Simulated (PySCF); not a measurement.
# CH6BBrClP: core binding energies at several levels of theory, part 2 of 4

PySCF 2.14.0. Atoms count from 0. Earlier steps stand in the parts before.

### Step 4. X-ray photoelectron lines: B3LYP, X2C

Job settings and geometry (Å):

```
{"job": {"kind": "xps", "xc": "B3LYP"}, "charge": 0, "multiplicity": 1}
P      1.399897     0.141160     0.339132
B     -0.289191     0.448159    -0.631158
Br    -0.683148     2.388174    -0.214224
C     -1.408686    -0.528607    -0.030897
Cl    -0.782234    -2.226410     0.028426
H      2.385332     1.111384     0.052659
H      2.109231    -1.067414     0.148987
H      1.323714     0.220988     1.749189
H      0.004524     0.283512    -1.798294
H     -2.309155    -0.540809    -0.660707
H     -1.713846    -0.274462     0.994202
```

With the program's defaults for keys left out, this is: delta-SCF UKS B3LYP, pcX-2 on the ionised atom, pcseg-1 elsewhere, spin-free X2C.

Output:

```text
ground state, core basis on atom 0 (P), 163 functions
  cycle   1  E = -3468.93594176  |g| = 3.04e-01
  cycle   2  E = -3468.94480180  |g| = 2.77e-01
  cycle   3  E = -3468.96978627  |g| = 2.99e-02
  cycle   4  E = -3468.96996013  |g| = 1.62e-02
  cycle   5  E = -3468.97002276  |g| = 5.58e-03
  cycle   6  E = -3468.97003131  |g| = 1.23e-03
  cycle   7  E = -3468.97002923  |g| = 2.95e-04
  E(ground) = -3468.97442434 Eh
hole in P 1s of atom 0
  cycle   1  E = -3388.80438715  |g| = 4.76e+00
  cycle   2  E = -3385.62624128  |g| = 3.05e+00
  cycle   3  E = -3383.95596758  |g| = 2.38e+00
  cycle   4  E = -3389.84291946  |g| = 3.87e-01
  cycle   5  E = -3389.81710972  |g| = 4.55e-01
  cycle   6  E = -3389.93885898  |g| = 5.89e-02
  cycle   7  E = -3389.94063499  |g| = 2.18e-02
  cycle   8  E = -3389.94087678  |g| = 5.56e-03
  cycle   9  E = -3389.94089432  |g| = 1.36e-03
  cycle  10  E = -3389.94089494  |g| = 3.88e-04
  E(ion) = -3389.94529215 Eh   <S^2> = 0.7518   hole on atom = 1.000   binding energy = 2150.492 eV
hole in P 2p of atom 0
  cycle   1  E = -3463.49593443  |g| = 1.37e+00
  cycle   2  E = -3461.28802602  |g| = 2.15e+00
  cycle   3  E = -3463.63964595  |g| = 5.66e-01
  cycle   4  E = -3463.86287792  |g| = 1.40e-01
  cycle   5  E = -3463.87041842  |g| = 6.60e-02
  cycle   6  E = -3463.87307409  |g| = 1.74e-02
  cycle   7  E = -3463.87326974  |g| = 3.29e-03
  cycle   8  E = -3463.87327491  |g| = 1.62e-03
  cycle   9  E = -3463.87327585  |g| = 5.24e-04
  cycle  10  E = -3463.87327672  |g| = 1.94e-04
  E(ion) = -3463.87763738 Eh   <S^2> = 0.7523   hole on atom = 1.002   binding energy = 138.691 eV
  2p3/2 = 138.454 eV   2p1/2 = 139.339 eV
ground state, core basis on atom 1 (B), 152 functions
  cycle   1  E = -3468.86916997  |g| = 3.60e-02
  cycle   2  E = -3468.86910824  |g| = 2.33e-02
  cycle   3  E = -3468.86922539  |g| = 1.33e-02
  cycle   4  E = -3468.86927872  |g| = 2.70e-03
  cycle   5  E = -3468.86927998  |g| = 4.02e-04
  E(ground) = -3468.87297151 Eh
hole in B 1s of atom 1
  cycle   1  E = -3461.23156503  |g| = 1.19e+00
  cycle   2  E = -3460.27953148  |g| = 1.75e+00
  cycle   3  E = -3461.62050028  |g| = 3.05e-01
  cycle   4  E = -3461.66517453  |g| = 1.29e-01
  cycle   5  E = -3461.67451160  |g| = 3.63e-02
  cycle   6  E = -3461.67516306  |g| = 8.79e-03
  cycle   7  E = -3461.67520814  |g| = 2.24e-03
  cycle   8  E = -3461.67560091  |g| = 1.94e-02
  cycle   9  E = -3461.67610816  |g| = 5.95e-02
  cycle  10  E = -3461.67610699  |g| = 6.43e-02
  cycle  11  E = -3461.67381651  |g| = 1.41e-01
  cycle  12  E = -3461.67492093  |g| = 1.19e-01
  cycle  13  E = -3461.67571695  |g| = 9.02e-02
  cycle  14  E = -3461.67591441  |g| = 7.28e-02
  cycle  15  E = -3461.67591130  |g| = 5.71e-02
  cycle  16  E = -3461.67592539  |g| = 6.37e-02
  cycle  17  E = -3461.67584211  |g| = 7.74e-02
  cycle  18  E = -3461.67580217  |g| = 7.19e-02
  cycle  19  E = -3461.52837383  |g| = 7.55e-01
  cycle  20  E = -3461.48340899  |g| = 8.62e-01
  cycle  21  E = -3461.67377725  |g| = 1.45e-01
  cycle  22  E = -3461.56792730  |g| = 6.49e-01
  cycle  23  E = -3461.50846365  |g| = 8.05e-01
  cycle  24  E = -3461.60418265  |g| = 5.33e-01
  cycle  25  E = -3461.59696556  |g| = 5.58e-01
  cycle  26  E = -3461.66752761  |g| = 2.16e-01
  cycle  27  E = -3461.67493323  |g| = 3.19e-02
  cycle  28  E = -3461.67524026  |g| = 1.94e-02
  cycle  29  E = -3461.67514600  |g| = 1.48e-02
  cycle  30  E = -3461.67518692  |g| = 1.26e-02
  cycle  31  E = -3461.66844908  |g| = 2.11e-01
  cycle  32  E = -3461.57547783  |g| = 6.27e-01
  cycle  33  E = -3461.57543201  |g| = 6.27e-01
  cycle  34  E = -3461.51401920  |g| = 7.92e-01
  cycle  35  E = -3461.62055063  |g| = 4.71e-01
  cycle  36  E = -3461.63060285  |g| = 4.30e-01
  cycle  37  E = -3461.50112662  |g| = 8.22e-01
  cycle  38  E = -3461.67571382  |g| = 6.62e-02
  cycle  39  E = -3461.67523486  |g| = 1.47e-02
  cycle  40  E = -3461.67523227  |g| = 1.54e-02
  cycle  41  E = -3461.67525083  |g| = 1.78e-02
  cycle  42  E = -3461.67523284  |g| = 1.65e-02
  cycle  43  E = -3461.67523091  |g| = 1.60e-02
  cycle  44  E = -3461.67522216  |g| = 1.46e-02
  cycle  45  E = -3461.65315356  |g| = 3.17e-01
  cycle  46  E = -3461.67261901  |g| = 1.56e-01
  cycle  47  E = -3461.62463118  |g| = 4.55e-01
  cycle  48  E = -3461.67602499  |g| = 8.88e-02
  cycle  49  E = -3461.67615236  |g| = 6.54e-02
  cycle  50  E = -3461.67596276  |g| = 5.27e-02
hole again with damping 0.5
  cycle   1  E = -3461.23156503  |g| = 1.19e+00
  cycle   2  E = -3460.27953148  |g| = 1.75e+00
  cycle   3  E = -3461.34491402  |g| = 7.27e-01
  cycle   4  E = -3461.61447698  |g| = 3.34e-01
  cycle   5  E = -3461.66082084  |g| = 1.59e-01
  cycle   6  E = -3461.64762610  |g| = 2.23e-01
  cycle   7  E = -3461.67511942  |g| = 1.31e-02
  cycle   8  E = -3461.67520363  |g| = 3.68e-03
  cycle   9  E = -3461.67523476  |g| = 1.85e-03
  cycle  10  E = -3461.67558495  |g| = 1.01e-01
  cycle  11  E = -3461.67563808  |g| = 9.85e-02
  cycle  12  E = -3461.67607834  |g| = 5.01e-02
  cycle  13  E = -3461.67602307  |g| = 8.07e-02
  cycle  14  E = -3461.67604043  |g| = 8.13e-02
  cycle  15  E = -3461.67617618  |g| = 7.11e-02
  cycle  16  E = -3461.67602761  |g| = 8.61e-02
  cycle  17  E = -3461.67618168  |g| = 4.87e-02
  cycle  18  E = -3461.67453595  |g| = 1.31e-01
  cycle  19  E = -3461.66832952  |g| = 2.09e-01
  cycle  20  E = -3461.59333683  |g| = 5.68e-01
  cycle  21  E = -3461.65275760  |g| = 3.20e-01
  cycle  22  E = -3461.61967833  |g| = 4.74e-01
  cycle  23  E = -3461.66301800  |g| = 2.51e-01
  cycle  24  E = -3461.64440660  |g| = 3.65e-01
  cycle  25  E = -3461.61448368  |g| = 4.95e-01
  cycle  26  E = -3461.57902575  |g| = 6.16e-01
  cycle  27  E = -3461.67470227  |g| = 1.22e-01
  cycle  28  E = -3461.67578860  |g| = 1.81e-02
  cycle  29  E = -3461.67522692  |g| = 1.52e-02
  cycle  30  E = -3461.67521172  |g| = 8.81e-03
  cycle  31  E = -3461.64933872  |g| = 3.39e-01
  cycle  32  E = -3461.35696421  |g| = 1.10e+00
  cycle  33  E = -3461.45492148  |g| = 9.27e-01
  cycle  34  E = -3461.65876480  |g| = 2.87e-01
  cycle  35  E = -3461.50473763  |g| = 8.18e-01
  cycle  36  E = -3461.63837500  |g| = 3.97e-01
  cycle  37  E = -3461.25344990  |g| = 1.25e+00
  cycle  38  E = -3461.55178338  |g| = 6.99e-01
  cycle  39  E = -3461.55332994  |g| = 6.92e-01
  cycle  40  E = -3461.67068294  |g| = 1.86e-01
  cycle  41  E = -3461.67526900  |g| = 3.72e-02
  cycle  42  E = -3461.67646657  |g| = 3.72e-02
  cycle  43  E = -3461.67551530  |g| = 1.38e-02
  cycle  44  E = -3461.67534107  |g| = 8.52e-03
  cycle  45  E = -3461.67579522  |g| = 1.20e-02
  cycle  46  E = -3461.67579617  |g| = 1.31e-02
  cycle  47  E = -3461.67522713  |g| = 9.54e-03
  cycle  48  E = -3461.67521022  |g| = 9.96e-03
  cycle  49  E = -3461.67533747  |g| = 5.75e-03
  cycle  50  E = -3461.67547424  |g| = 3.65e-03
  cycle  51  E = -3461.67518785  |g| = 1.02e-02
  cycle  52  E = -3461.67519451  |g| = 9.90e-03
  cycle  53  E = -3461.67519028  |g| = 1.00e-02
  cycle  54  E = -3461.67518943  |g| = 9.98e-03
  cycle  55  E = -3461.67519096  |g| = 9.88e-03
  cycle  56  E = -3461.67519216  |g| = 9.85e-03
  cycle  57  E = -3461.67533820  |g| = 3.94e-03
  cycle  58  E = -3461.67519716  |g| = 8.31e-03
  cycle  59  E = -3461.67520042  |g| = 7.44e-03
  cycle  60  E = -3461.67520654  |g| = 5.45e-03
  cycle  61  E = -3461.67522231  |g| = 6.30e-04
  cycle  62  E = -3461.67550353  |g| = 1.21e-02
  cycle  63  E = -3461.67529071  |g| = 3.25e-03
  cycle  64  E = -3461.67536377  |g| = 6.32e-03
  cycle  65  E = -3461.67524152  |g| = 1.54e-03
  cycle  66  E = -3461.67523859  |g| = 1.90e-03
  cycle  67  E = -3461.67522940  |g| = 1.92e-03
  cycle  68  E = -3461.67522576  |g| = 1.86e-03
  cycle  69  E = -3461.67521998  |g| = 1.26e-03
  cycle  70  E = -3461.67521899  |g| = 3.73e-04
  E(ion) = -3461.67886174 Eh   <S^2> = 0.7627   hole on atom = 1.000   binding energy = 195.762 eV
ground state, core basis on atom 3 (C), 152 functions
  cycle   1  E = -3468.87393832  |g| = 4.30e-02
  cycle   2  E = -3468.87388922  |g| = 2.16e-02
  cycle   3  E = -3468.87392444  |g| = 1.78e-02
  cycle   4  E = -3468.87400632  |g| = 2.10e-03
  cycle   5  E = -3468.87400592  |g| = 2.77e-04
  E(ground) = -3468.87850127 Eh
hole in C 1s of atom 3
  cycle   1  E = -3457.59577806  |g| = 1.51e+00
  cycle   2  E = -3455.07557298  |g| = 2.38e+00
  cycle   3  E = -3457.88811917  |g| = 6.39e-01
  cycle   4  E = -3458.13026693  |g| = 2.68e-01
  cycle   5  E = -3458.16030298  |g| = 9.66e-02
  cycle   6  E = -3458.16547633  |g| = 1.39e-02
  cycle   7  E = -3458.16559981  |g| = 3.18e-03
  cycle   8  E = -3458.16560837  |g| = 1.52e-03
  cycle   9  E = -3458.16561019  |g| = 9.16e-04
  cycle  10  E = -3458.16561188  |g| = 2.79e-04
  E(ion) = -3458.17016099 Eh   <S^2> = 0.7636   hole on atom = 1.000   binding energy = 291.389 eV
ground state, core basis on atom 4 (Cl), 163 functions
  cycle   1  E = -3469.05885256  |g| = 2.65e-01
  cycle   2  E = -3469.05898677  |g| = 4.41e-02
  cycle   3  E = -3469.05899916  |g| = 2.77e-02
  cycle   4  E = -3469.05910815  |g| = 7.65e-03
  cycle   5  E = -3469.05912502  |g| = 1.75e-03
  cycle   6  E = -3469.05912565  |g| = 1.52e-04
  E(ground) = -3469.06358774 Eh
hole in Cl 1s of atom 4
  cycle   1  E = -3363.95975763  |g| = 5.52e+00
  cycle   2  E = -3363.24622438  |g| = 2.45e+00
  cycle   3  E = -3362.88770417  |g| = 1.96e+00
  cycle   4  E = -3365.17714570  |g| = 2.22e-01
  cycle   5  E = -3365.18226499  |g| = 2.20e-01
  cycle   6  E = -3365.21055342  |g| = 2.55e-02
  cycle   7  E = -3365.21091508  |g| = 7.73e-03
  cycle   8  E = -3365.21094194  |g| = 1.89e-03
  cycle   9  E = -3365.21095069  |g| = 5.78e-04
  cycle  10  E = -3365.21094907  |g| = 1.93e-04
  E(ion) = -3365.21539219 Eh   <S^2> = 0.7513   hole on atom = 1.000   binding energy = 2825.853 eV
hole in Cl 2p of atom 4
  cycle   1  E = -3461.02527742  |g| = 1.66e+00
  cycle   2  E = -3459.92585116  |g| = 1.67e+00
  cycle   3  E = -3461.13996959  |g| = 7.25e-01
  cycle   4  E = -3461.47477300  |g| = 1.49e-01
  cycle   5  E = -3461.48459371  |g| = 1.15e-01
  cycle   6  E = -3461.49109861  |g| = 1.81e-02
  cycle   7  E = -3461.49127301  |g| = 5.84e-03
  cycle   8  E = -3461.49129139  |g| = 1.85e-03
  cycle   9  E = -3461.49129660  |g| = 4.65e-04
  E(ion) = -3461.49577287 Eh   <S^2> = 0.7529   hole on atom = 1.001   binding energy = 205.931 eV
  2p3/2 = 205.231 eV   2p1/2 = 206.886 eV
```

Wall time 2.1 min (1 thread of Arm Neoverse V2, shared host); peak memory 0.71 GiB.

The holes in one table. −ε is the ground-state orbital energy:

| hole | stands for | environment | ΔSCF (eV; 2p as the shell's mean) | −ε (eV) | ⟨S²⟩ |
| --- | --- | --- | --- | --- | --- |
| P1s on P0 | P0 | phosphorus bonded to B, 3 H | 2150.49 | 2104.3 | 0.752 |
| P2p on P0 | P0 | phosphorus bonded to B, 3 H | 138.75 | 130.1 | 0.752 |
| B1s on B1 | B1 | boron bonded to C, Br, P, H | 195.76 | 184.1 | 0.763 |
| C1s on C3 | C3 | sp3 CH2 bonded to B and Cl | 291.39 | 278.0 | 0.764 |
| Cl1s on Cl4 | Cl4 | chlorine bonded to C | 2825.85 | 2771.8 | 0.751 |
| Cl2p on Cl4 | Cl4 | chlorine bonded to C | 205.78 | 195.9 | 0.753 |

With the spin-orbit splitting: P0 2p3/2 138.45, 2p1/2 139.34 eV; Cl4 2p3/2 205.23, 2p1/2 206.89 eV. The table gives each 2p level as the mean over the whole 2p shell (two parts 2p3/2, one part 2p1/2), which differs a little from the single hole in the log.

### Step 5. X-ray photoelectron lines: PBE0, X2C

Same as in step 4 but for these lines:

```diff
@@ -1,2 +1,2 @@
-{"job": {"kind": "xps", "xc": "B3LYP"}, "charge": 0, "multiplicity": 1}
+{"job": {"kind": "xps", "xc": "PBE0"}, "charge": 0, "multiplicity": 1}
 P      1.399897     0.141160     0.339132
```

With the program's defaults for keys left out, this is: delta-SCF UKS PBE0, pcX-2 on the ionised atom, pcseg-1 elsewhere, spin-free X2C.

Output:

```text
ground state, core basis on atom 0 (P), 163 functions
  cycle   1  E = -3468.19629497  |g| = 2.90e-01
  cycle   2  E = -3468.20930627  |g| = 2.37e-01
  cycle   3  E = -3468.22746395  |g| = 2.40e-02
  cycle   4  E = -3468.22759071  |g| = 1.02e-02
  cycle   5  E = -3468.22761926  |g| = 2.78e-03
  cycle   6  E = -3468.22761849  |g| = 1.11e-03
  cycle   7  E = -3468.22762038  |g| = 2.18e-04
  E(ground) = -3468.23134474 Eh
hole in P 1s of atom 0
  cycle   1  E = -3388.08915715  |g| = 4.76e+00
  cycle   2  E = -3386.15652071  |g| = 2.77e+00
  cycle   3  E = -3387.48376569  |g| = 1.57e+00
  cycle   4  E = -3389.20972491  |g| = 1.47e-01
  cycle   5  E = -3389.21793779  |g| = 1.01e-01
  cycle   6  E = -3389.22421052  |g| = 2.90e-02
  cycle   7  E = -3389.22464469  |g| = 1.15e-02
  cycle   8  E = -3389.22471914  |g| = 2.03e-03
  cycle   9  E = -3389.22472153  |g| = 7.84e-04
  cycle  10  E = -3389.22472054  |g| = 2.19e-04
  E(ion) = -3389.22844994 Eh   <S^2> = 0.7518   hole on atom = 1.000   binding energy = 2149.778 eV
hole in P 2p of atom 0
  cycle   1  E = -3462.76324470  |g| = 1.37e+00
  cycle   2  E = -3461.87360246  |g| = 1.64e+00
  cycle   3  E = -3463.00453150  |g| = 4.29e-01
  cycle   4  E = -3463.13151956  |g| = 1.17e-01
  cycle   5  E = -3463.13784874  |g| = 4.87e-02
  cycle   6  E = -3463.13928915  |g| = 1.06e-02
  cycle   7  E = -3463.13936639  |g| = 2.03e-03
  cycle   8  E = -3463.13936735  |g| = 8.63e-04
  cycle   9  E = -3463.13936829  |g| = 2.95e-04
  E(ion) = -3463.14305756 Eh   <S^2> = 0.7527   hole on atom = 1.002   binding energy = 138.459 eV
  2p3/2 = 138.221 eV   2p1/2 = 139.103 eV
ground state, core basis on atom 1 (B), 152 functions
  cycle   1  E = -3468.12781191  |g| = 4.69e-02
  cycle   2  E = -3468.12777386  |g| = 2.07e-02
  cycle   3  E = -3468.12781165  |g| = 1.76e-02
  cycle   4  E = -3468.12790673  |g| = 2.00e-03
  cycle   5  E = -3468.12790662  |g| = 2.65e-04
  E(ground) = -3468.13096672 Eh
hole in B 1s of atom 1
  cycle   1  E = -3460.51422248  |g| = 1.19e+00
  cycle   2  E = -3459.75589839  |g| = 1.61e+00
  cycle   3  E = -3460.90315322  |g| = 2.98e-01
  cycle   4  E = -3460.94817434  |g| = 1.09e-01
  cycle   5  E = -3460.95484068  |g| = 3.12e-02
  cycle   6  E = -3460.95532559  |g| = 7.51e-03
  cycle   7  E = -3460.95536349  |g| = 2.18e-03
  cycle   8  E = -3460.95536857  |g| = 1.16e-03
  cycle   9  E = -3460.95537113  |g| = 4.32e-04
  E(ion) = -3460.95839606 Eh   <S^2> = 0.7689   hole on atom = 1.000   binding energy = 195.176 eV
ground state, core basis on atom 3 (C), 152 functions
  cycle   1  E = -3468.13272889  |g| = 5.90e-02
  cycle   2  E = -3468.13270619  |g| = 1.94e-02
  cycle   3  E = -3468.13271309  |g| = 1.87e-02
  cycle   4  E = -3468.13280127  |g| = 1.82e-03
  cycle   5  E = -3468.13279927  |g| = 2.71e-04
  E(ground) = -3468.13661117 Eh
hole in C 1s of atom 3
  cycle   1  E = -3456.87239911  |g| = 1.51e+00
  cycle   2  E = -3454.54620800  |g| = 2.27e+00
  cycle   3  E = -3457.17417271  |g| = 6.29e-01
  cycle   4  E = -3457.41409238  |g| = 2.38e-01
  cycle   5  E = -3457.43685520  |g| = 8.77e-02
  cycle   6  E = -3457.44126957  |g| = 1.22e-02
  cycle   7  E = -3457.44136593  |g| = 3.13e-03
  cycle   8  E = -3457.44137702  |g| = 1.42e-03
  cycle   9  E = -3457.44138114  |g| = 9.17e-04
  cycle  10  E = -3457.44138237  |g| = 3.43e-04
  E(ion) = -3457.44522209 Eh   <S^2> = 0.7685   hole on atom = 1.000   binding energy = 290.928 eV
ground state, core basis on atom 4 (Cl), 163 functions
  cycle   1  E = -3468.31810861  |g| = 3.25e-01
  cycle   2  E = -3468.31820910  |g| = 3.66e-02
  cycle   3  E = -3468.31818274  |g| = 2.80e-02
  cycle   4  E = -3468.31831344  |g| = 7.66e-03
  cycle   5  E = -3468.31832595  |g| = 1.21e-03
  cycle   6  E = -3468.31832950  |g| = 1.29e-04
  E(ground) = -3468.32189923 Eh
hole in Cl 1s of atom 4
  cycle   1  E = -3363.23998437  |g| = 5.51e+00
  cycle   2  E = -3362.82306079  |g| = 2.32e+00
  cycle   3  E = -3363.29829024  |g| = 1.41e+00
  cycle   4  E = -3364.48537742  |g| = 9.88e-02
  cycle   5  E = -3364.48967884  |g| = 6.57e-02
  cycle   6  E = -3364.49160437  |g| = 1.68e-02
  cycle   7  E = -3364.49173697  |g| = 4.77e-03
  cycle   8  E = -3364.49175149  |g| = 1.06e-03
  cycle   9  E = -3364.49174955  |g| = 5.03e-04
  cycle  10  E = -3364.49175071  |g| = 1.01e-04
  E(ion) = -3364.49530006 Eh   <S^2> = 0.7513   hole on atom = 1.000   binding energy = 2825.266 eV
hole in Cl 2p of atom 4
  cycle   1  E = -3460.29042369  |g| = 1.66e+00
  cycle   2  E = -3459.55417790  |g| = 1.55e+00
  cycle   3  E = -3460.50857114  |g| = 6.08e-01
  cycle   4  E = -3460.74789055  |g| = 1.16e-01
  cycle   5  E = -3460.75222311  |g| = 9.12e-02
  cycle   6  E = -3460.75635813  |g| = 1.41e-02
  cycle   7  E = -3460.75646689  |g| = 4.11e-03
  cycle   8  E = -3460.75647955  |g| = 1.33e-03
  cycle   9  E = -3460.75647977  |g| = 4.13e-04
  E(ion) = -3460.76005690 Eh   <S^2> = 0.7534   hole on atom = 1.001   binding energy = 205.768 eV
  2p3/2 = 205.072 eV   2p1/2 = 206.724 eV
```

Wall time 62 s (1 thread of Arm Neoverse V2, shared host); peak memory 0.63 GiB.

The holes in one table. −ε is the ground-state orbital energy:

| hole | stands for | environment | ΔSCF (eV; 2p as the shell's mean) | −ε (eV) | ⟨S²⟩ |
| --- | --- | --- | --- | --- | --- |
| P1s on P0 | P0 | phosphorus bonded to B, 3 H | 2149.78 | 2108.5 | 0.752 |
| P2p on P0 | P0 | phosphorus bonded to B, 3 H | 138.52 | 131.0 | 0.753 |
| B1s on B1 | B1 | boron bonded to C, Br, P, H | 195.18 | 185.1 | 0.769 |
| C1s on C3 | C3 | sp3 CH2 bonded to B and Cl | 290.93 | 279.4 | 0.769 |
| Cl1s on Cl4 | Cl4 | chlorine bonded to C | 2825.27 | 2776.8 | 0.751 |
| Cl2p on Cl4 | Cl4 | chlorine bonded to C | 205.62 | 197.2 | 0.753 |

With the spin-orbit splitting: P0 2p3/2 138.22, 2p1/2 139.10 eV; Cl4 2p3/2 205.07, 2p1/2 206.72 eV. The table gives each 2p level as the mean over the whole 2p shell (two parts 2p3/2, one part 2p1/2), which differs a little from the single hole in the log.

[end of part 2 of 4]
